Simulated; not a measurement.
Geometry optimisation, DFT PBE, scalar-relativistic, plane waves, PAW.

The input (input.yaml):

```yaml
crystal:
  lattice:
    - [7.808903, 0.0, 0.0]
    - [0.0, 6.450783, 0.0]
    - [0.0, 0.0, 17.508472]
  atoms:
    - { symbol: Si, position: [0.49999997, 0.874607, 0.12149078] }
    - { symbol: Si, position: [0.24999999, 0.374607, 0.05711521] }
    - { symbol: Ge, position: [0.49999997, 0.500392, 0.12149078] }
    - { symbol: Ge, position: [0.24999999, 0.000392, 0.05711521] }
    - { symbol: Si, position: [0.24999999, 0.874607, 0.31461752] }
    - { symbol: Si, position: [0.0, 0.374607, 0.25024194] }
    - { symbol: Ge, position: [0.24999999, 0.500392, 0.31461752] }
    - { symbol: Ge, position: [0.0, 0.000392, 0.25024194] }
    - { symbol: Si, position: [0.99999995, 0.874607, 0.12149078] }
    - { symbol: Si, position: [0.74999996, 0.374607, 0.05711521] }
    - { symbol: Ge, position: [0.99999995, 0.500392, 0.12149078] }
    - { symbol: Ge, position: [0.74999996, 0.000392, 0.05711521] }
    - { symbol: Si, position: [0.74999996, 0.874607, 0.31461752] }
    - { symbol: Si, position: [0.49999997, 0.374607, 0.25024194] }
    - { symbol: Ge, position: [0.74999996, 0.500392, 0.31461752] }
    - { symbol: Ge, position: [0.49999997, 0.000392, 0.25024194] }
    - { symbol: F, position: [0.37499998, 0.4374995, 0.39800572] }
    - { symbol: F, position: [0.66666663, 0.12513033, 0.30547909] }
basis:
  ecutwfc: 420.0
kpoints:
  mp_grid: { grid: [2, 3, 1] }
hamiltonian:
  xc: pbe
  pseudopotentials: { kind: paw, paw: { folder: soft_1 } }
scf:
  occupations: { method: fermi_dirac, width: 0.05 }
  lower_state_search: "off"
relax:
  f_tol: 0.03
  max_steps: 60
  adjacent_minimum: "off"
  constraints: [{ sites: [1, 3, 9, 11] }]
output:
  write_density: true
  write_potential: true
  elf: true
  volumetric_format: npy
```

Run as:

```bash
$ dft run input.yaml --threads 4 --pin off --max-ram 10240MiB --backend cpu --events-out ev --progress --plain --runs-dir out
```

Task: Where does it end, and by what steps?

Result: It converged. Limits of this set-up: coarse k mesh, thin slab, slab without dipole correction, no dispersion correction for a molecule that may bind weakly. After 12 steps the energy has fallen by 4.974 eV; F18 moved furthest, 2.10 Å. Parted: Ge16–F18.

| step | energy less start (eV) | largest force component (eV/Å) | accepted |
| --- | --- | --- | --- |
| 0 | 0.0000 | 4.393 | yes |
| 1 | -1.4007 | 3.282 | yes |
| 2 | -2.2818 | 2.249 | yes |
| 3 | -2.9243 | 1.653 | yes |
| 4 | -3.4414 | 1.834 | yes |
| 5 | -3.8572 | 1.865 | yes |
| 6 | -4.1963 | 1.692 | yes |
| 7 | -4.5055 | 1.292 | yes |
| 8 | -4.7205 | 0.717 | yes |
| 9 | -4.8543 | 0.348 | yes |
| 10 | -4.9328 | 0.150 | yes |
| 11 | -4.9710 | 0.050 | yes |
| 12 | -4.9740 | 0.025 | yes |

```xyz
18
Lattice="7.8089 0.0000 0.0000 0.0000 6.4508 0.0000 0.0000 0.0000 17.5085" Properties=species:S:1:pos:R:3
Si 3.890 5.663 2.078
Si 1.952 2.417 1.000
Ge 3.919 3.258 2.043
Ge 1.952 0.003 1.000
Si 1.954 5.699 5.582
Si -0.053 2.424 4.357
Ge 1.955 3.296 5.402
Ge 0.029 0.021 4.399
Si 7.823 5.662 2.079
Si 5.857 2.417 1.000
Ge 7.794 3.257 2.045
Ge 5.857 0.003 1.000
Si 5.857 5.631 5.508
Si 3.961 2.425 4.354
Ge 5.858 3.226 5.561
Ge 3.878 0.023 4.397
F 1.960 2.604 7.057
F 5.853 -0.255 7.035
```

Whether the end is a true minimum wasn't checked by a vibrational analysis.

Time of the run: 97 s on 4 threads of Intel(R) Xeon(R) Platinum 8488C (Sapphire Rapids) (shared host), peak memory 2 GiB.
